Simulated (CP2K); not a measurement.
# singlet C2H5BN−: levels of theory compared

Wanted: a comparison of 3 runs (BLYP-D3(BJ)/DZVP-MOLOPT-SR-GTH, PBE/DZVP-MOLOPT-SR-GTH, PBE/TZV2P-MOLOPT-PBE-GTH) of singlet C2H5BN−. 

The calculation is run with CP2K 2026.2.

**1. The molecule**

C2H5BN− has 9 atoms, charge -1, and is taken as a singlet. SMILES of the parent species: `B[N]C=C`. The shape is that of a PBE0-D4/def2-TZVP optimisation. This is one conformer, not always the lowest. That shape belongs to the parent species and isn't relaxed for this state.

Bond lengths: B1–N2 1.342 Å, N2–C3 1.284 Å, C3–C4 1.392 Å, B1–H5 1.202 Å, B1–H6 1.202 Å, C3–H7 1.093 Å, C4–H8 1.082 Å, C4–H9 1.083 Å. Angles: B1–N2–C3 179.9°, N2–C3–C4 123.6°, N2–B1–H5 119.4°, N2–B1–H6 119.4°, N2–C3–H7 118.2°, C4–C3–H7 118.1°, C3–C4–H8 120.6°, C3–C4–H9 120.2°, H5–B1–H6 121.3°, H8–C4–H9 119.2°.

**2. The energy at BLYP-D3(BJ)/DZVP-MOLOPT-SR-GTH (core potential) (run 1)**

Contents of molecule.xyz:

```xyz
9

B     -0.864600     1.674800    -0.110400
N     -0.486400     0.387700    -0.106200
C     -0.126200    -0.844400    -0.102100
C      1.161000    -1.270600     0.212300
H     -1.300900     2.164000     0.896800
H     -0.758900     2.316900    -1.120700
H     -0.871400    -1.601800    -0.359600
H      1.410600    -2.323300     0.200400
H      1.925400    -0.549500     0.472300
```

Contents of qs.inp:

```
&GLOBAL
 PROJECT_NAME qs
 RUN_TYPE ENERGY
 PRINT_LEVEL MEDIUM
&END GLOBAL

&FORCE_EVAL
 METHOD QUICKSTEP
 &DFT
  BASIS_SET_FILE_NAME BASIS_MOLOPT
  POTENTIAL_FILE_NAME GTH_POTENTIALS
  CHARGE -1
  MULTIPLICITY 1
  ! Quickstep
  &QS
   METHOD GPW
   EPS_DEFAULT 1.0E-10
  &END QS
  &MGRID
   CUTOFF 400
   REL_CUTOFF 50
   NGRIDS 4
  &END MGRID
  &POISSON
   PERIODIC NONE
   POISSON_SOLVER WAVELET
  &END POISSON
  ! SCF settings
  &SCF
   SCF_GUESS ATOMIC
   EPS_SCF 1.0E-06
   MAX_SCF 100
   ADDED_MOS 5
   &DIAGONALIZATION
    ALGORITHM STANDARD
   &END DIAGONALIZATION
   &MIXING
    METHOD BROYDEN_MIXING
    ALPHA 0.2
    NBUFFER 4
   &END MIXING
  &END SCF
  ! functional
  &XC
   &XC_FUNCTIONAL BLYP
   &END XC_FUNCTIONAL
   &VDW_POTENTIAL
    POTENTIAL_TYPE PAIR_POTENTIAL
    &PAIR_POTENTIAL
     TYPE DFTD3(BJ)
     PARAMETER_FILE_NAME dftd3.dat
     REFERENCE_FUNCTIONAL BLYP
     R_CUTOFF 15
    &END PAIR_POTENTIAL
   &END VDW_POTENTIAL
  &END XC
  &PRINT
   &MOMENTS
    PERIODIC F
    REFERENCE COM
    MAX_MOMENT 1
   &END MOMENTS
   &MO ON
    ENERGIES T
    OCCUPATION_NUMBERS T
    NDIGITS 6
    &EACH
     QS_SCF 0
    &END EACH
    ADD_LAST NUMERIC
   &END MO
   &HIRSHFELD OFF
   &END HIRSHFELD
  &END PRINT
 &END DFT
 ! atoms, cell and kinds
 &SUBSYS
  &CELL
   ABC [angstrom] 14.6 14.6 14.6
   PERIODIC NONE
  &END CELL
  &TOPOLOGY
   COORD_FILE_NAME molecule.xyz
   COORD_FILE_FORMAT XYZ
   &CENTER_COORDINATES
   &END CENTER_COORDINATES
  &END TOPOLOGY
  &KIND B
   BASIS_SET DZVP-MOLOPT-SR-GTH-q3
   POTENTIAL GTH-BLYP-q3
  &END KIND
  &KIND N
   BASIS_SET DZVP-MOLOPT-SR-GTH-q5
   POTENTIAL GTH-BLYP-q5
  &END KIND
  &KIND C
   BASIS_SET DZVP-MOLOPT-SR-GTH-q4
   POTENTIAL GTH-BLYP-q4
  &END KIND
  &KIND H
   BASIS_SET DZVP-MOLOPT-SR-GTH-q1
   POTENTIAL GTH-BLYP-q1
  &END KIND
 &END SUBSYS
&END FORCE_EVAL
```

Command:

```
$ OMP_NUM_THREADS=1 cp2k.psmp -i qs.inp > qs.out 2>&1
```

What it wrote:

```text
CP2K| version string:                                       CP2K version 2026.2
[...]
 GLOBAL| Method name                                                        CP2K
[...]
 GLOBAL| Run type                                                         ENERGY
[...]
 DFT| Spin restricted Kohn-Sham (RKS) calculation                            RKS
 DFT| Multiplicity                                                             1
[...]
 DFT| Charge                                                                  -1
[...]
 FUNCTIONAL| BECKE88:
 FUNCTIONAL| LYP:
[...]
 QS| Method:                                                                 GPW
[...]
 QS| Density cutoff [a.u.]:                                                200.0
[...]
 QS| Relative density cutoff [a.u.]:                                        25.0
[...]
                             - Atoms:                                          9
[...]
                             - Spherical basis functions:                     77
[...]
 Number of electrons:                                                         22
[...]
     1 NoMix/Diag. 0.20E+00    4.8     1.28006124       -26.3965291249 -2.64E+01
[...]
  *** SCF run converged in    33 steps ***
[...]
  Overlap energy of the core charge distribution:               0.00000883678624
  Self energy of the core charge distribution:                -64.67259949088348
  Core Hamiltonian energy:                                     20.61992736777499
  Hartree energy:                                              26.07622496721232
  Exchange-correlation energy:                                 -9.03420060315201
  Dispersion energy:                                           -0.01094073181115
  Total energy:                                               -27.02157965407309
[...]
 ENERGY| Total FORCE_EVAL ( QS ) energy [hartree]            -27.021579654073093
[...]
```

Run time: 2.6 min. Hardware: 1 thread of Arm Neoverse V2, shared host; peak memory 3.1 GiB.

**3. The energy at PBE/DZVP-MOLOPT-SR-GTH (core potential) (run 2)**

Contents of molecule.inp:

```
&GLOBAL
  PROJECT_NAME molecule
  RUN_TYPE ENERGY
  PRINT_LEVEL MEDIUM
&END GLOBAL

&FORCE_EVAL
  METHOD QUICKSTEP
  &DFT
    BASIS_SET_FILE_NAME BASIS_MOLOPT
    POTENTIAL_FILE_NAME GTH_POTENTIALS
    CHARGE -1
    &QS
      METHOD GPW
      EPS_DEFAULT 1.0E-10
    &END QS
    &MGRID
      CUTOFF 400
      REL_CUTOFF 50
      NGRIDS 4
    &END MGRID
    &POISSON
      PERIODIC NONE
      POISSON_SOLVER WAVELET
    &END POISSON
    &SCF
      SCF_GUESS ATOMIC
      EPS_SCF 1.0E-06
      MAX_SCF 150
      ADDED_MOS 10
      &DIAGONALIZATION
        ALGORITHM STANDARD
      &END DIAGONALIZATION
      &MIXING
        METHOD BROYDEN_MIXING
        ALPHA 0.4
        NBUFFER 8
      &END MIXING
    &END SCF
    &XC
      &XC_FUNCTIONAL PBE
      &END XC_FUNCTIONAL
    &END XC
    &PRINT
      &MOMENTS
        PERIODIC F
        REFERENCE COM
        MAX_MOMENT 1
      &END MOMENTS
      &MO ON
        ENERGIES T
        OCCUPATION_NUMBERS T
        NDIGITS 6
        &EACH
          QS_SCF 0
        &END EACH
        ADD_LAST NUMERIC
      &END MO
      &HIRSHFELD OFF
      &END HIRSHFELD
    &END PRINT
  &END DFT
  &SUBSYS
    &CELL
      ABC 14.6 14.6 14.6
      PERIODIC NONE
    &END CELL
    &COORD
      SCALED T
      B    0.41939384   0.61493151   0.50010616
      N    0.44529795   0.52677397   0.50039384
      C    0.46996918   0.44238356   0.50067466
      C    0.55813356   0.41319178   0.52220890
      H    0.38951027   0.64843836   0.56909247
      H    0.42663356   0.65891096   0.43090753
      H    0.41892808   0.39050685   0.48303767
      H    0.57522945   0.34108904   0.52139384
      H    0.61048973   0.46258219   0.54001712
    &END COORD
    &KIND B
      BASIS_SET DZVP-MOLOPT-SR-GTH-q3
      POTENTIAL GTH-PBE-q3
    &END KIND
    &KIND N
      BASIS_SET DZVP-MOLOPT-SR-GTH-q5
      POTENTIAL GTH-PBE-q5
    &END KIND
    &KIND C
      BASIS_SET DZVP-MOLOPT-SR-GTH-q4
      POTENTIAL GTH-PBE-q4
    &END KIND
    &KIND H
      BASIS_SET DZVP-MOLOPT-SR-GTH-q1
      POTENTIAL GTH-PBE-q1
    &END KIND
  &END SUBSYS
&END FORCE_EVAL
```

Command:

```
$ OMP_NUM_THREADS=1 cp2k.psmp molecule.inp > molecule.out
```

What it wrote:

```text
CP2K| version string:                                       CP2K version 2026.2
[...]
 GLOBAL| Method name                                                        CP2K
[...]
 GLOBAL| Run type                                                         ENERGY
[...]
 DFT| Spin restricted Kohn-Sham (RKS) calculation                            RKS
 DFT| Multiplicity                                                             1
[...]
 DFT| Charge                                                                  -1
[...]
 FUNCTIONAL| PBE:
 QS| Method:                                                                 GPW
[...]
 QS| Density cutoff [a.u.]:                                                200.0
[...]
 QS| Relative density cutoff [a.u.]:                                        25.0
[...]
                             - Atoms:                                          9
[...]
                             - Spherical basis functions:                     77
[...]
 Number of electrons:                                                         22
[...]
     1 NoMix/Diag. 0.40E+00    5.1     1.25937718       -26.4828934835 -2.65E+01
[...]
    21 Broy./Diag. 0.40E+00    5.4     0.00000083       -27.0947839091 -2.98E-06
  *** SCF run converged in    21 steps ***
[...]
  Overlap energy of the core charge distribution:               0.00000749714499
  Self energy of the core charge distribution:                -64.63244347131780
  Core Hamiltonian energy:                                     20.50881601383806
  Hartree energy:                                              26.14267110786978
  Exchange-correlation energy:                                 -9.11383505660528
  Total energy:                                               -27.09478390907025
[...]
 ENERGY| Total FORCE_EVAL ( QS ) energy [hartree]            -27.094783909070252
[...]
```

Run time: 1.9 min. Hardware: 1 thread of Arm Neoverse V2, shared host; peak memory 3.7 GiB.

**4. The energy at PBE/TZV2P-MOLOPT-PBE-GTH (core potential) (run 3)**

Contents of run.inp:

```
&GLOBAL
  PROJECT run
  RUN_TYPE ENERGY
  PRINT_LEVEL MEDIUM
&END

&FORCE_EVAL
  METHOD Quickstep
  &DFT
    BASIS_SET_FILE_NAME BASIS_MOLOPT_UZH
    POTENTIAL_FILE_NAME POTENTIAL_UZH
    CHARGE -1
    &QS
      METHOD GPW
      EPS_DEFAULT 1.0E-10
    &END
    &MGRID
      CUTOFF 400
      REL_CUTOFF 50
      NGRIDS 4
    &END
    &POISSON
      PERIODIC NONE
      POISSON_SOLVER WAVELET
    &END
    &SCF
      SCF_GUESS ATOMIC
      EPS_SCF 1.0E-06
      MAX_SCF 100
      ADDED_MOS 10
      &DIAGONALIZATION
        ALGORITHM STANDARD
      &END
      &MIXING
        METHOD BROYDEN_MIXING
        ALPHA 0.3
        NBUFFER 8
      &END
    &END
    &XC
      &XC_FUNCTIONAL PBE
      &END
    &END
    &PRINT
      &MOMENTS
        PERIODIC F
        REFERENCE COM
        MAX_MOMENT 1
      &END
      &MO ON
        ENERGIES T
        OCCUPATION_NUMBERS T
        NDIGITS 6
        &EACH
          QS_SCF 0
        &END
        ADD_LAST NUMERIC
      &END
      &HIRSHFELD OFF
      &END
    &END
  &END
  &SUBSYS
    &CELL
      ABC 14.6 14.6 14.6
      PERIODIC NONE
    &END
    &COORD
      B     -0.864600     1.674800    -0.110400
      N     -0.486400     0.387700    -0.106200
      C     -0.126200    -0.844400    -0.102100
      C      1.161000    -1.270600     0.212300
      H     -1.300900     2.164000     0.896800
      H     -0.758900     2.316900    -1.120700
      H     -0.871400    -1.601800    -0.359600
      H      1.410600    -2.323300     0.200400
      H      1.925400    -0.549500     0.472300
    &END
    &TOPOLOGY
      &CENTER_COORDINATES
      &END
    &END
    &KIND B
      BASIS_SET TZV2P-MOLOPT-PBE-GTH-q3
      POTENTIAL GTH-PBE-q3
    &END
    &KIND N
      BASIS_SET TZV2P-MOLOPT-PBE-GTH-q5
      POTENTIAL GTH-PBE-q5
    &END
    &KIND C
      BASIS_SET TZV2P-MOLOPT-PBE-GTH-q4
      POTENTIAL GTH-PBE-q4
    &END
    &KIND H
      BASIS_SET TZV2P-MOLOPT-PBE-GTH-q1
      POTENTIAL GTH-PBE-q1
    &END
  &END
&END
```

Command:

```
$ OMP_NUM_THREADS=1 cp2k.psmp -i run.inp > run.out 2>&1
```

What it wrote:

```text
CP2K| version string:                                       CP2K version 2026.2
[...]
 GLOBAL| Method name                                                        CP2K
[...]
 GLOBAL| Run type                                                         ENERGY
[...]
 DFT| Spin restricted Kohn-Sham (RKS) calculation                            RKS
 DFT| Multiplicity                                                             1
[...]
 DFT| Charge                                                                  -1
[...]
 FUNCTIONAL| PBE:
 QS| Method:                                                                 GPW
[...]
 QS| Density cutoff [a.u.]:                                                200.0
[...]
 QS| Relative density cutoff [a.u.]:                                        25.0
[...]
                             - Atoms:                                          9
[...]
                             - Spherical basis functions:                    186
[...]
 Number of electrons:                                                         22
[...]
     1 NoMix/Diag. 0.30E+00    5.1     1.29673336       -26.9235803849 -2.69E+01
[...]
    26 Broy./Diag. 0.30E+00    5.4     0.00000087       -27.1103846491 -2.56E-06
  *** SCF run converged in    26 steps ***
[...]
  Overlap energy of the core charge distribution:               0.00000766311254
  Self energy of the core charge distribution:                -64.59686312627835
  Core Hamiltonian energy:                                     20.41820333584750
  Hartree energy:                                              26.13878939182975
  Exchange-correlation energy:                                 -9.07052191361454
  Total energy:                                               -27.11038464910311
[...]
 ENERGY| Total FORCE_EVAL ( QS ) energy [hartree]            -27.110384649103107
[...]
```

It took 2.4 min on 1 thread of Arm Neoverse V2, shared host; peak memory 3.7 GiB.

**5. The series**

```
run                                            level  core potential  iteration cap  energy (Eh)  HOMO energy (eV)  LUMO energy (eV)  HOMO–LUMO gap (eV)  wall time
  1  BLYP-D3(BJ)/DZVP-MOLOPT-SR-GTH (core potential)        GTH-BLYP            100   -27.021580              2.12              5.31                3.19    2.6 min
  2          PBE/DZVP-MOLOPT-SR-GTH (core potential)         GTH-PBE            150   -27.094784              1.92              5.08                3.16    1.9 min
  3        PBE/TZV2P-MOLOPT-PBE-GTH (core potential)         GTH-PBE            100   -27.110385              1.50              4.52                3.02    2.4 min
```

**6. Outcome**

```
                                                    quantity         value
                                         run 3: total energy  -27.11038 Eh
                                          run 3: HOMO energy       1.50 eV
                                          run 3: LUMO energy       4.52 eV
run 3: HOMO–LUMO gap (to an unbound level, set by the basis)       3.02 eV
```

In words: The HOMO–LUMO gap runs from 3.02 eV (PBE/TZV2P-MOLOPT-PBE-GTH) to 3.19 eV (BLYP-D3(BJ)/DZVP-MOLOPT-SR-GTH). The two ends differ in method and basis. The empty levels of an anion lie above zero and hang on the basis. Totals of different functionals can't be ranked against each other. In all runs the HOMO lies above zero, from self-interaction, a short basis or an electron that isn't bound. All runs together took 6.9 min, the longest 2.6 min.
